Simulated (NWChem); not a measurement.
**the pair HF···BHO2: a chain of runs**

We compute a single-point energy (singlet BH2O2F, B97-D/STO-3G), then the energy (singlet HF, B97-D/STO-3G), then the energy (singlet BHO2, B97-D/STO-3G), then a single-point energy (singlet HF, B97-D/STO-3G), then the energy (singlet BHO2, B97-D/STO-3G) of BFH2O2 and its partners. 

Program for the calculation: NWChem 7.3.0.

## 1. The system as given

BH2O2F: 6 atoms, total charge 0, spin state singlet. The two molecules were placed rigidly side by side, at 0.85 times their contact distance; the pair isn't optimised.

Bond lengths: O3–B4 1.210 Å, B4–O5 1.322 Å, F1–H2 0.920 Å, O5–H6 0.960 Å. Angles: O3–B4–O5 177.5°, B4–O5–H6 117.0°.

## 2. A single-point energy at B97-D/STO-3G (run 1)

The input, bfh2o2.nw:

```
start bfh2o2
title "BFH2O2 B97-D"
memory stack 880 mb heap 220 mb global 1100 mb

geometry noautosym nocenter noautoz
  F    -0.390000    0.144600   -0.196400
  H     0.390000   -0.144600    0.196400
  O    -0.228280    1.164380    3.056700
  B     0.408820    1.666950    2.158490
  O     1.070970    2.261760    1.181350
  H     1.801240    1.775980    0.790720
end

basis spherical bse
  F library STO-3G
  H library STO-3G
  O library STO-3G
  B library STO-3G
end

dft
  xc becke97-d
  grid fine
  convergence energy 1e-08
  iterations 100
  mulliken
  noprint "final vectors analysis"
end

task dft
```

The run is started by

```console
$ nwchem bfh2o2.nw > bfh2o2.out
```

The program printed (excerpt; [...] marks lines left out):

```text
[...]
          Wavefunction type:  closed shell.
          No. of atoms     :     6
          No. of electrons :    32
[...]
          Charge           :     0
          Spin multiplicity:     1
[...]
          AO basis - number of functions:    22
[...]
              XC Information
              --------------
                   Becke 97-D Method XC Functional
                  Becke 1997-D Exchange Functional  1.000
                Becke 1997-D Correlation Potential  1.000
[...]
 d= 0,ls=0.0,diis     1   -272.1420647851 -3.69D+02  1.65D-01  1.27D+00     0.5
[...]
 d= 0,ls=0.0,diis    10   -272.4013820629 -5.60D-10  9.18D-07  2.36D-10     3.2
         Total DFT energy =     -272.401382062916
      One electron energy =     -571.954214712099
           Coulomb energy =      234.926959164441
    Exchange-Corr. energy =      -32.681575703543
 Nuclear repulsion energy =       97.311382279341
    Dispersion correction =       -0.003933091056
[...]
      Total Density - Mulliken Population Analysis
     ---------------------------------------------
    Atom       Charge   Shell Charges
 -----------   ------   -------------------------------------------------------
    1 F    9     9.19   2.00  1.96  5.24
    2 H    1     0.80   0.80
    3 O    8     8.26   2.00  1.90  4.37
    4 B    5     4.69   1.99  0.69  2.00
    5 O    8     8.31   2.00  1.80  4.52
    6 H    1     0.75   0.75
[...]
```

Run time: 3.9 s. Hardware: 1 thread of Intel Xeon Platinum 8259CL at 2.50GHz (Skylake/Cascade Lake), shared host; peak memory 0.11 GiB.

## 3. HF: the energy at B97-D/STO-3G (run 2)

The input, fh.nw:

```
start fh
title "FH energy"
memory stack 880 mb heap 220 mb global 1100 mb
charge 0
geometry units angstroms noautosym nocenter noautoz
   F    -0.390000    0.144600   -0.196400
   H     0.390000   -0.144600    0.196400
end
basis spherical bse
   * library STO-3G
end
dft
   xc becke97-d
   grid fine
   convergence energy 1e-08
   iterations 100
   mulliken
   print low
end
task dft
```

The run is started by

```console
$ nwchem fh.nw > fh.out
```

The program printed (excerpt; [...] marks lines left out):

```text
[...]
 d= 0,ls=0.0,diis     1    -98.8532091720 -1.04D+02  1.78D-01  2.14D-01     0.1
[...]
 d= 0,ls=0.0,diis     5    -98.9014879259 -8.24D-10  1.79D-06  9.28D-11     0.3
         Total DFT energy =      -98.901487925895
      One electron energy =     -149.699663853106
           Coulomb energy =       56.594070979137
    Exchange-Corr. energy =      -10.972846108637
 Nuclear repulsion energy =        5.176952686031
    Dispersion correction =       -0.000001629320
[...]
      Total Density - Mulliken Population Analysis
     ---------------------------------------------
    Atom       Charge   Shell Charges
 -----------   ------   -------------------------------------------------------
    1 F    9     9.20   2.00  1.96  5.25
    2 H    1     0.80   0.80
[...]
```

It took 0.91 s on 1 thread of Intel Xeon Platinum 8259CL at 2.50GHz (Skylake/Cascade Lake), shared host; peak memory 0.1 GiB.

## 4. BHO2: the energy at B97-D/STO-3G (run 3)

The input, bho2.nw:

```
start bho2
title "BHO2"
memory 2200 mb

geometry units angstrom noautosym nocenter noautoz
  O     -0.228280     1.164380     3.056700
  B      0.408820     1.666950     2.158490
  O      1.070970     2.261760     1.181350
  H      1.801240     1.775980     0.790720
end

basis spherical bse
  * library STO-3G
end

dft
  xc becke97-d
  grid fine
  convergence energy 1e-08
  maxiter 100
  mulliken
  print low
end

task dft energy
```

The run is started by

```console
$ nwchem bho2.nw > bho2.out
```

The program printed (excerpt; [...] marks lines left out):

```text
[...]
 d= 0,ls=0.0,diis     1   -173.2936809651 -2.27D+02  2.12D-01  1.02D+00     0.3
[...]
 d= 0,ls=0.0,diis     9   -173.4982716881 -4.94D-09  9.66D-06  3.93D-08     1.6
         Total DFT energy =     -173.498271688118
      One electron energy =     -346.230060167819
           Coulomb energy =      140.442379673990
    Exchange-Corr. energy =      -21.715567225804
 Nuclear repulsion energy =       54.005534975426
    Dispersion correction =       -0.000558943910
[...]
      Total Density - Mulliken Population Analysis
     ---------------------------------------------
    Atom       Charge   Shell Charges
 -----------   ------   -------------------------------------------------------
    1 O    8     8.26   2.00  1.90  4.37
    2 B    5     4.68   1.99  0.69  2.00
    3 O    8     8.31   2.00  1.80  4.52
    4 H    1     0.74   0.74
[...]
```

It took 2.2 s on 1 thread of Intel Xeon Platinum 8259CL at 2.50GHz (Skylake/Cascade Lake), shared host; peak memory 0.11 GiB.

## 5. HF among ghost functions: a single-point energy at B97-D/STO-3G (with ghost functions) (run 4)

The input, fh.nw:

```
start fh
title "FH B97-D"
memory 2200 mb
charge 0
geometry units angstroms noautosym nocenter noautoz
F     -0.390000     0.144600    -0.196400
H      0.390000    -0.144600     0.196400
bqO     -0.228280     1.164380     3.056700
bqB      0.408820     1.666950     2.158490
bqO      1.070970     2.261760     1.181350
bqH      1.801240     1.775980     0.790720
end
basis spherical bse
F library STO-3G
H library STO-3G
bqO library O STO-3G
bqB library B STO-3G
bqH library H STO-3G
end
dft
xc becke97-d
grid fine
convergence energy 1e-08
iterations 100
mulliken
noprint "final vectors analysis"
end
task dft
```

The run is started by

```console
$ nwchem fh.nw > fh.out
```

The program printed (excerpt; [...] marks lines left out):

```text
[...]
          Wavefunction type:  closed shell.
          No. of atoms     :     6
          No. of electrons :    10
[...]
          Charge           :     0
          Spin multiplicity:     1
[...]
          AO basis - number of functions:    22
[...]
              XC Information
              --------------
                   Becke 97-D Method XC Functional
                  Becke 1997-D Exchange Functional  1.000
                Becke 1997-D Correlation Potential  1.000
[...]
 d= 0,ls=0.0,diis     1    -98.8546910409 -1.04D+02  4.85D-02  2.15D-01     0.4
[...]
 d= 0,ls=0.0,diis     5    -98.9029810004 -8.05D-10  5.33D-07  5.62D-11     1.7
         Total DFT energy =      -98.902981000439
      One electron energy =     -149.676768712792
           Coulomb energy =       56.565934839012
    Exchange-Corr. energy =      -10.969098183370
 Nuclear repulsion energy =        5.176952686031
    Dispersion correction =       -0.000001629320
[...]
      Total Density - Mulliken Population Analysis
     ---------------------------------------------
    Atom       Charge   Shell Charges
 -----------   ------   -------------------------------------------------------
    1 F    9     9.20   2.00  1.96  5.25
    2 H    1     0.79   0.79
    3 X    0    -0.00  -0.00 -0.00 -0.00
    4 X    0     0.00   0.00  0.00  0.00
    5 X    0    -0.00  -0.00 -0.00 -0.00
    6 X    0     0.00   0.00
[...]
```

Run time: 2.2 s. Hardware: 1 thread of Intel Xeon Platinum 8259CL at 2.50GHz (Skylake/Cascade Lake), shared host; peak memory 0.11 GiB.

## 6. BHO2 among ghost functions: a single-point energy at B97-D/STO-3G (with ghost functions) (run 5)

The input, input.nw:

```
start input
title "BHO2"
memory stack 880 mb heap 220 mb global 1100 mb

geometry units au noautosym nocenter noautoz
 O   -0.43138668   2.20035930   5.77632585
 B    0.77255783   3.15007896   4.07895494
 O    2.02383999   4.27410696   2.23242796
 H    3.40385028   3.35611580   1.49424424
 bqF     -0.736993     0.273254    -0.371142
 bqH      0.736993    -0.273254     0.371142
end

basis spherical bse
 O library STO-3G
 B library STO-3G
 H library STO-3G
 bqF library F STO-3G
 bqH library H STO-3G
end

dft
 xc becke97-d
 grid fine
 convergence energy 1e-08
 maxiter 100
 mulliken
 print low
end

task dft energy
```

The run is started by

```console
$ nwchem input.nw > input.out
```

The program printed (excerpt; [...] marks lines left out):

```text
[...]
 d= 0,ls=0.0,diis     1   -173.2942122410 -2.27D+02  1.55D-01  1.02D+00     0.5
[...]
 d= 0,ls=0.0,diis     9   -173.4988151702 -3.50D-09  6.88D-06  3.80D-08     3.0
         Total DFT energy =     -173.498815170244
      One electron energy =     -346.217989852640
           Coulomb energy =      140.428133238482
    Exchange-Corr. energy =      -21.713930651563
 Nuclear repulsion energy =       54.005531039555
    Dispersion correction =       -0.000558944078
[...]
      Total Density - Mulliken Population Analysis
     ---------------------------------------------
    Atom       Charge   Shell Charges
 -----------   ------   -------------------------------------------------------
    1 O    8     8.26   2.00  1.90  4.37
    2 B    5     4.68   1.99  0.69  2.00
    3 O    8     8.31   2.00  1.80  4.52
    4 H    1     0.74   0.74
    5 X    0     0.00   0.00  0.00  0.00
    6 X    0     0.00   0.00
[...]
```

Wall time 3.9 s (1 thread of Intel Xeon Platinum 8259CL at 2.50GHz (Skylake/Cascade Lake), shared host); peak memory 0.11 GiB.

## 7. Results

| quantity | value |
| --- | --- |
| run 1, B97-D/STO-3G: total energy | -272.40138 Eh |
| run 1, B97-D/STO-3G: dipole moment | 3.25 D |
| run 1, B97-D/STO-3G: dispersion energy | -10.33 kJ/mol |
| HF: total energy | -98.90149 Eh |
| HF: dispersion energy | 0.00 kJ/mol |
| BHO2: total energy | -173.49827 Eh |
| BHO2: dispersion energy | -1.47 kJ/mol |
| HF among ghost functions: total energy | -98.90298 Eh |
| HF among ghost functions: dipole moment | 1.19 D |
| HF among ghost functions: dispersion energy | 0.00 kJ/mol |
| BHO2 among ghost functions: total energy | -173.49882 Eh |
| BHO2 among ghost functions: dispersion energy | -1.47 kJ/mol |
| interaction energy of the rigid parts HF and BHO2 (parts in their own basis; closest atoms 2.46 Å apart) | -0.044 eV |
| interaction energy of the rigid parts HF and BHO2 (parts in the whole basis, counterpoise; closest atoms 2.46 Å apart) | 0.011 eV |

**Reading.** The interaction energy of the rigid parts HF and BHO2 (parts in their own basis; closest atoms 2.46 Å apart) is −0.04 eV (−4.3 kJ/mol). Without counterpoise this holds the superposition error of the basis. The interaction energy of the rigid parts HF and BHO2 (parts in the whole basis, counterpoise; closest atoms 2.46 Å apart) is 0.01 eV (0.3 kcal/mol). The basis-set superposition error is 5.3 kJ/mol. It is larger than the uncorrected attraction, which is thus an artefact of the basis. Mulliken charges (run 1, B97-D/STO-3G) run from -0.31 on O5 to +0.31 on B4.
